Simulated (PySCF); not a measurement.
# SnSe: the SCF solver's settings

The same problem is solved with other solver options, one edit a run.

The runs use PySCF 2.14.0; each script names its method and basis.

4 further runs of the same task are left out: 4 that didn't finish.

### 1 The starting structure

SnSe: 2 atoms, charge 0, spin multiplicity 1.

Bond lengths: Sn1–Se2 2.219 Å.

### 2 The run that the others are compared with

The input, input.py:

```python
from pyscf import gto, scf, mp

mol = gto.M(
    atom='Sn 0 0 0; Se 0 0 2.219',
    basis='sbkjc',
    ecp={'Sn': 'sbkjc', 'Se': 'sbkjc'},
    charge=0,
    spin=0,
    verbose=4,
)
mf = scf.RHF(mol)
mf.kernel()
mp.MP2(mf).kernel()
mf.dip_moment()
print('orbital energies (hartree):', mf.mo_energy[..., max(0, mol.nelec[1]-3):mol.nelec[0]+3].round(4))
```

The run is started by

```
$ OMP_NUM_THREADS=1 python input.py
```

Its log is not repeated here.

In short: E(SCF) = -12.452390 Eh, 8 cycles, E(MP2) − E(SCF) = -0.07555 Eh, μ = 3.73 D (of the SCF density).

The bond length is a typed value, not an optimised one.

### 3 Damping 0.2

Variant 1 changes damping: none → 0.2.

input.py, as its differences from that of step 2:

```diff
@@ -11,2 +11,4 @@
 mf = scf.RHF(mol)
+mf.damp = 0.2
+mf.diis_start_cycle = 8
 mf.kernel()
```

The run is started by

```
$ OMP_NUM_THREADS=1 python input.py
```

Output, shortened:

```text
[lines on the frontier levels of each cycle are left out]
PySCF version 2.14.0

[INPUT] verbose = 4
[INPUT] num. atoms = 2
[INPUT] num. electrons = 10
[INPUT] charge = 0
[INPUT] spin (= nelec alpha-beta = 2S) = 0
[INPUT] symmetry False subgroup None
[INPUT] Mole.unit = angstrom
[INPUT] Symbol           X                Y                Z      unit          X                Y                Z       unit  Magmom
[INPUT]  1 Sn     0.000000000000   0.000000000000   0.000000000000 AA    0.000000000000   0.000000000000   0.000000000000 Bohr   0.0
[INPUT]  2 Se     0.000000000000   0.000000000000   2.219000000000 AA    0.000000000000   0.000000000000   4.193302270410 Bohr   0.0

nuclear repulsion = 5.72341282653448
number of shells = 8
number of NR pGTOs = 40
number of NR cGTOs = 16
basis = sbkjc
ecp = {'Sn': 'sbkjc', 'Se': 'sbkjc'}

******** <class 'pyscf.scf.hf.RHF'> ********
method = RHF
initial guess = minao
damping factor = 0.2
level_shift factor = 0
DIIS = <class 'pyscf.scf.diis.CDIIS'>
diis_start_cycle = 8
diis_space = 8
diis_damp = 0
SCF conv_tol = 1e-09
SCF conv_tol_grad = None
SCF max_cycles = 50
direct_scf = True
direct_scf_tol = 1e-13
Set gradient conv threshold to 3.16228e-05
Initial guess from minao.
init E= -11.9011187058121
cycle= 1 E= -12.4263295814535  delta_E= -0.525  |g|= 0.199  |ddm|= 2.18
cycle= 2 E= -12.4470871532444  delta_E= -0.0208  |g|= 0.103  |ddm|= 0.625
cycle= 3 E= -12.4514282220566  delta_E= -0.00434  |g|= 0.0424  |ddm|= 0.237
cycle= 4 E= -12.4522355474088  delta_E= -0.000807  |g|= 0.0174  |ddm|= 0.109
cycle= 5 E= -12.4523647020477  delta_E= -0.000129  |g|= 0.00685  |ddm|= 0.0408
cycle= 6 E= -12.4523859524169  delta_E= -2.13e-05  |g|= 0.00284  |ddm|= 0.0171
cycle= 7 E= -12.4523894487298  delta_E= -3.5e-06  |g|= 0.00109  |ddm|= 0.00683
cycle= 8 E= -12.4523898327131  delta_E= -3.84e-07  |g|= 0.000842  |ddm|= 0.0033
cycle= 9 E= -12.4523900033686  delta_E= -1.71e-07  |g|= 0.000593  |ddm|= 0.00262
cycle= 10 E= -12.4523901908731  delta_E= -1.88e-07  |g|= 5.61e-05  |ddm|= 0.00103
cycle= 11 E= -12.4523901955712  delta_E= -4.7e-09  |g|= 8.02e-06  |ddm|= 0.000366
cycle= 12 E= -12.4523901956596  delta_E= -8.84e-11  |g|= 3.2e-07  |ddm|= 6.48e-05
Extra cycle  E= -12.4523901956597  delta_E= -1.03e-13  |g|= 1.05e-07  |ddm|= 1.46e-06
converged SCF energy = -12.4523901956597

******** <class 'pyscf.mp.mp2.RMP2'> ********
nocc = 5, nmo = 16
E(RMP2) = -12.527935432457  E_corr = -0.0755452367973097
E(SCS-RMP2) = -12.5273527848295  E_corr = -0.0749625891697966
E_corr(same-spin) = -0.018105801908048
E_corr(oppo-spin) = -0.0574394348892616
Dipole moment(X, Y, Z, Debye):  0.00000,  0.00000, -3.72948
orbital energies (hartree): [-0.3502 -0.3502 -0.3471 -0.0053 -0.0053  0.0857]
```

Wall time 0.6 s (1 thread of Intel Xeon 6975P-C, shared host).

Outcome: E(SCF) = -12.452390 Eh (no change), 12 cycles, E(MP2) − E(SCF) = -0.07555 Eh, μ = 3.73 D (of the SCF density).

The script also starts DIIS later, which adds to the count of cycles.

### 4 Smearing width 0.2 hartree

Variant 2 changes smearing width: none → 0.2 hartree; step after the SCF: mp2 → none.

input.py, as its differences from that of step 2:

```diff
@@ -1,2 +1,2 @@
-from pyscf import gto, scf, mp
+from pyscf import gto, scf
 
@@ -11,4 +11,4 @@
 mf = scf.RHF(mol)
+mf = scf.addons.smearing_(mf, sigma=0.2, method='fermi')
 mf.kernel()
-mp.MP2(mf).kernel()
 mf.dip_moment()
```

The run is started by

```
$ OMP_NUM_THREADS=1 python input.py
```

Output:

```text
[... 20 set-up lines left out, the same as in an earlier log ...]
******** <class 'pyscf.scf.smearing.SmearingRHF'> ********
method = SmearingRHF
[... 1 set-up line left out, the same as in an earlier log ...]
damping factor = 0
[... 2 set-up lines left out, the same as in an earlier log ...]
diis_start_cycle = 1
[... 9 set-up lines left out, the same as in an earlier log ...]
init E= -11.9011187058121
    sigma = 0.2  Optimized mu = -0.137980988145  entropy = 12.5044723446
    Total E(T) = -11.0285119782945  Free energy = -13.5294064472076  E0 = -12.2789592127511
cycle= 1 E= -11.0285119782945  delta_E= 0.873  |g|= 0.249  |ddm|= 4.59
    sigma = 0.2  Optimized mu = -0.319850283277  entropy = 11.2192517596
    Total E(T) = -11.3138899523777  Free energy = -13.5577403043009  E0 = -12.4358151283393
cycle= 2 E= -11.3138899523777  delta_E= -0.285  |g|= 0.204  |ddm|= 1.43
    sigma = 0.2  Optimized mu = -0.275778890592  entropy = 11.8346641978
    Total E(T) = -11.2362763291524  Free energy = -13.6032091687071  E0 = -12.4197427489297
cycle= 3 E= -11.2362763291524  delta_E= 0.0776  |g|= 0.0333  |ddm|= 0.55
    sigma = 0.2  Optimized mu = -0.268803565166  entropy = 11.8149960022
    Total E(T) = -11.241282230382  Free energy = -13.6042814308158  E0 = -12.4227818305989
cycle= 4 E= -11.241282230382  delta_E= -0.00501  |g|= 0.00376  |ddm|= 0.0954
    sigma = 0.2  Optimized mu = -0.269435904784  entropy = 11.8181750988
    Total E(T) = -11.2406629858071  Free energy = -13.6042980055586  E0 = -12.4224804956828
cycle= 5 E= -11.2406629858071  delta_E= 0.000619  |g|= 0.000243  |ddm|= 0.0116
    sigma = 0.2  Optimized mu = -0.269453979173  entropy = 11.8179017319
    Total E(T) = -11.24071773817  Free energy = -13.6042980845496  E0 = -12.4225079113598
cycle= 6 E= -11.24071773817  delta_E= -5.48e-05  |g|= 1.77e-05  |ddm|= 0.000604
    sigma = 0.2  Optimized mu = -0.26944726678  entropy = 11.8179649715
    Total E(T) = -11.2407050911181  Free energy = -13.6042980854196  E0 = -12.4225015882688
cycle= 7 E= -11.2407050911181  delta_E= 1.26e-05  |g|= 1.81e-06  |ddm|= 9.99e-05
    sigma = 0.2  Optimized mu = -0.269447996431  entropy = 11.8179604023
    Total E(T) = -11.2407060049662  Free energy = -13.604298085425  E0 = -12.4225020451956
cycle= 8 E= -11.2407060049662  delta_E= -9.14e-07  |g|= 3.47e-07  |ddm|= 6.83e-06
    sigma = 0.2  Optimized mu = -0.269448036635  entropy = 11.8179595914
    Total E(T) = -11.2407061671482  Free energy = -13.6042980854252  E0 = -12.4225021262867
cycle= 9 E= -11.2407061671482  delta_E= -1.62e-07  |g|= 7.42e-08  |ddm|= 1.31e-06
    sigma = 0.2  Optimized mu = -0.269448037405  entropy = 11.8179595253
    Total E(T) = -11.2407061803626  Free energy = -13.6042980854252  E0 = -12.4225021328939
cycle= 10 E= -11.2407061803626  delta_E= -1.32e-08  |g|= 3.99e-08  |ddm|= 1.33e-07
    sigma = 0.2  Optimized mu = -0.269448039037  entropy = 11.817959448
    Total E(T) = -11.2407061958304  Free energy = -13.6042980854252  E0 = -12.4225021406278
cycle= 11 E= -11.2407061958304  delta_E= -1.55e-08  |g|= 2.45e-09  |ddm|= 1.46e-07
    sigma = 0.2  Optimized mu = -0.269448038513  entropy = 11.8179594505
    Total E(T) = -11.2407061953274  Free energy = -13.6042980854252  E0 = -12.4225021403763
cycle= 12 E= -11.2407061953274  delta_E= 5.03e-10  |g|= 1.96e-09  |ddm|= 7.09e-09
    sigma = 0.2  Optimized mu = -0.269448037573  entropy = 11.8179594622
    Total E(T) = -11.2407061929932  Free energy = -13.6042980854252  E0 = -12.4225021392092
Extra cycle  E= -11.2407061929932  delta_E= 2.33e-09  |g|= 1.69e-09  |ddm|= 1.12e-08
converged SCF energy = -11.2407061929932
Dipole moment(X, Y, Z, Debye):  0.00000,  0.00000,  2.21861
orbital energies (hartree): [-0.3982 -0.3982 -0.3318 -0.1065 -0.1065  0.0218]
```

Wall time 0.54 s (1 thread of Intel Xeon 6975P-C, shared host).

The smearing width (0.2 hartree) was meant as a poor choice, so the numbers below may not describe SnSe as the base run means it. Outcome: E(SCF) = -11.240706 Eh, 12 cycles, μ = 2.22 D (reversed against the base).

The energy is that at the smeared occupations, without the entropy term.

### 5 Initial guess 1e

Variant 3 changes initial guess: minao → 1e.

input.py, as its differences from that of step 2:

```diff
@@ -11,2 +11,3 @@
 mf = scf.RHF(mol)
+mf.init_guess = '1e'
 mf.kernel()
```

The run is started by

```
$ OMP_NUM_THREADS=1 python input.py
```

Output, shortened:

```text
[lines on the frontier levels of each cycle are left out]
[... 22 set-up lines left out, the same as in an earlier log ...]
initial guess = 1e
[... 12 set-up lines left out, the same as in an earlier log ...]
Initial guess from hcore.
init E= -10.7224822844655
cycle= 1 E= -9.78037243327747  delta_E= 0.942  |g|= 1.54  |ddm|= 7.39
cycle= 2 E= -11.2286066175123  delta_E= -1.45  |g|= 1.23  |ddm|= 6.85
cycle= 3 E= -12.3322412946473  delta_E= -1.1  |g|= 0.45  |ddm|= 5.92
cycle= 4 E= -12.4371666508692  delta_E= -0.105  |g|= 0.162  |ddm|= 1.18
cycle= 5 E= -12.4523481291252  delta_E= -0.0152  |g|= 0.00712  |ddm|= 0.437
cycle= 6 E= -12.4523809544903  delta_E= -3.28e-05  |g|= 0.00382  |ddm|= 0.0268
cycle= 7 E= -12.4523891436971  delta_E= -8.19e-06  |g|= 0.00119  |ddm|= 0.0119
cycle= 8 E= -12.4523901819813  delta_E= -1.04e-06  |g|= 0.000108  |ddm|= 0.00488
cycle= 9 E= -12.4523901953331  delta_E= -1.34e-08  |g|= 1.84e-05  |ddm|= 0.000586
cycle= 10 E= -12.4523901956584  delta_E= -3.25e-10  |g|= 1.54e-06  |ddm|= 0.000124
Extra cycle  E= -12.4523901956592  delta_E= -8.53e-13  |g|= 9.56e-07  |ddm|= 4.83e-06
converged SCF energy = -12.4523901956592

******** <class 'pyscf.mp.mp2.RMP2'> ********
nocc = 5, nmo = 16
E(RMP2) = -12.5279355217757  E_corr = -0.0755453261165007
E(SCS-RMP2) = -12.5273528688914  E_corr = -0.0749626732321966
E_corr(same-spin) = -0.0181058285856972
E_corr(oppo-spin) = -0.0574394975308035
Dipole moment(X, Y, Z, Debye):  0.00000,  0.00000, -3.72947
orbital energies (hartree): [-0.3502 -0.3502 -0.3471 -0.0053 -0.0053  0.0857]
```

Run time: 0.61 s. Hardware: 1 thread of Intel Xeon 6975P-C, shared host.

This run: E(SCF) = -12.452390 Eh (no change), 10 cycles, E(MP2) − E(SCF) = -0.07555 Eh, μ = 3.73 D (of the SCF density).

### 6 Convergence threshold 1e-05 hartree

Variant 4 changes convergence threshold: default → 1e-05 hartree.

input.py, as its differences from that of step 2:

```diff
@@ -11,2 +11,3 @@
 mf = scf.RHF(mol)
+mf.conv_tol = 1e-05
 mf.kernel()
```

The run is started by

```
$ OMP_NUM_THREADS=1 python input.py
```

Output, shortened:

```text
[... 29 set-up lines left out, the same as in an earlier log ...]
SCF conv_tol = 1e-05
[... 4 set-up lines left out, the same as in an earlier log ...]
Set gradient conv threshold to 0.00316228
[... 1 set-up line left out, the same as in an earlier log ...]
init E= -11.9011187058121
cycle= 1 E= -12.4263295814535  delta_E= -0.525  |g|= 0.199  |ddm|= 2.18
cycle= 2 E= -12.4389639314328  delta_E= -0.0126  |g|= 0.165  |ddm|= 0.749
cycle= 3 E= -12.4523312659296  delta_E= -0.0134  |g|= 0.00766  |ddm|= 0.273
cycle= 4 E= -12.4523853741328  delta_E= -5.41e-05  |g|= 0.00197  |ddm|= 0.0288
cycle= 5 E= -12.4523897639451  delta_E= -4.39e-06  |g|= 0.000511  |ddm|= 0.00805
Extra cycle  E= -12.4523900736826  delta_E= -3.1e-07  |g|= 0.000243  |ddm|= 0.00193
converged SCF energy = -12.4523900736826

******** <class 'pyscf.mp.mp2.RMP2'> ********
nocc = 5, nmo = 16
E(RMP2) = -12.5279043409784  E_corr = -0.075514267295802
E(SCS-RMP2) = -12.5273236813912  E_corr = -0.0749336077086429
E_corr(same-spin) = -0.0180963612072917
E_corr(oppo-spin) = -0.0574179060885103
Dipole moment(X, Y, Z, Debye):  0.00000,  0.00000, -3.73026
orbital energies (hartree): [-0.3502 -0.3502 -0.3471 -0.0053 -0.0053  0.0857]
```

Wall time 0.59 s (1 thread of Intel Xeon 6975P-C, shared host).

Outcome: E(SCF) = -12.452390 Eh (no change), 5 cycles, E(MP2) − E(SCF) = -0.07551 Eh, μ = 3.73 D (of the SCF density).

### 7 Initial guess random

Variant 5 changes initial guess: minao → random.

input.py, as its differences from that of step 2:

```diff
@@ -11,2 +11,3 @@
 mf = scf.RHF(mol)
+mf.init_guess = 'random'
 mf.kernel()
```

The run is started by

```
$ OMP_NUM_THREADS=1 python input.py
```

Output, shortened:

```text
[lines on the frontier levels of each cycle are left out]
[... 22 set-up lines left out, the same as in an earlier log ...]
initial guess = random
[... 13 set-up lines left out, the same as in an earlier log ...]
init E= -11.9011187058121
cycle= 1 E= -12.4263295814535  delta_E= -0.525  |g|= 0.199  |ddm|= 2.18
cycle= 2 E= -12.4389639314328  delta_E= -0.0126  |g|= 0.165  |ddm|= 0.749
cycle= 3 E= -12.4523312659296  delta_E= -0.0134  |g|= 0.00766  |ddm|= 0.273
cycle= 4 E= -12.4523853741328  delta_E= -5.41e-05  |g|= 0.00197  |ddm|= 0.0288
cycle= 5 E= -12.4523897639451  delta_E= -4.39e-06  |g|= 0.000511  |ddm|= 0.00805
cycle= 6 E= -12.4523901623379  delta_E= -3.98e-07  |g|= 0.000154  |ddm|= 0.00282
cycle= 7 E= -12.4523901954622  delta_E= -3.31e-08  |g|= 1.16e-05  |ddm|= 0.00115
cycle= 8 E= -12.4523901956589  delta_E= -1.97e-10  |g|= 9.27e-07  |ddm|= 0.000107
Extra cycle  E= -12.4523901956596  delta_E= -6.32e-13  |g|= 3.26e-07  |ddm|= 3.75e-06
converged SCF energy = -12.4523901956596

******** <class 'pyscf.mp.mp2.RMP2'> ********
nocc = 5, nmo = 16
E(RMP2) = -12.5279354956288  E_corr = -0.0755452999692486
E(SCS-RMP2) = -12.5273528439187  E_corr = -0.0749626482591606
E_corr(same-spin) = -0.0181058211968513
E_corr(oppo-spin) = -0.0574394787723974
Dipole moment(X, Y, Z, Debye):  0.00000,  0.00000, -3.72948
orbital energies (hartree): [-0.3502 -0.3502 -0.3471 -0.0053 -0.0053  0.0857]
```

Wall time 0.66 s (1 thread of Intel Xeon 6975P-C, shared host).

Result: E(SCF) = -12.452390 Eh (no change), 8 cycles, E(MP2) − E(SCF) = -0.07555 Eh, μ = 3.73 D (of the SCF density).

### 8 Side by side

```csv
run,E(SCF) (hartree),from base (eV),cycles,gap (eV),SCF dipole (D),after the SCF
base,-12.452390,0,8,9.30,3.73,MP2 correlation -2.056 eV
damping 0.2,-12.452390,0.0000,12,9.30,3.73,MP2 correlation -2.056 eV
smearing width 0.2 hartree (poor choice),-11.240706,not comparable,12,n/a,2.22,n/a
initial guess 1e,-12.452390,0.0000,10,9.30,3.73,MP2 correlation -2.056 eV
convergence threshold 1e-05 hartree,-12.452390,0.0000,5,9.30,3.73,MP2 correlation -2.055 eV
initial guess random,-12.452390,0.0000,8,9.30,3.73,MP2 correlation -2.056 eV
```

Wall time on 1 thread of Intel Xeon 6975P-C, shared host, start-up included: base 0.62 s; damping 0.2 0.6 s; smearing width 0.2 hartree (poor choice) 0.54 s; initial guess 1e 0.61 s; convergence threshold 1e-05 hartree 0.59 s; initial guess random 0.66 s.

Distance from each run's final energy (log10 hartree) by cycle:

```csv
run,cycle 1,cycle 2,cycle 3,cycle 5,cycle 8,cycle 12
base,-1.6,-1.9,-4.2,-6.4,< -11,done
damping 0.2,-1.6,-2.3,-3.0,-4.6,-6.4,< -11
smearing width 0.2 hartree (poor choice),-0.7,-1.1,-2.4,-4.4,-6.7,-8.6
initial guess 1e,0.4,0.1,-0.9,-4.4,-7.9,done
convergence threshold 1e-05 hartree,-1.6,-1.9,-4.2,-6.5,done,done
initial guess random,-1.6,-1.9,-4.2,-6.4,< -11,done
```

In words: No change of the SCF energy comes from damping 0.2 or initial guess 1e or convergence threshold 1e-05 hartree or initial guess random. PySCF falls back to minao for a guess that it doesn't know or can't read, so that run repeats the base. The base needs 8 cycles and the run with damping 0.2 needs 12. Rows marked «poor choice» come from settings spoiled on purpose.
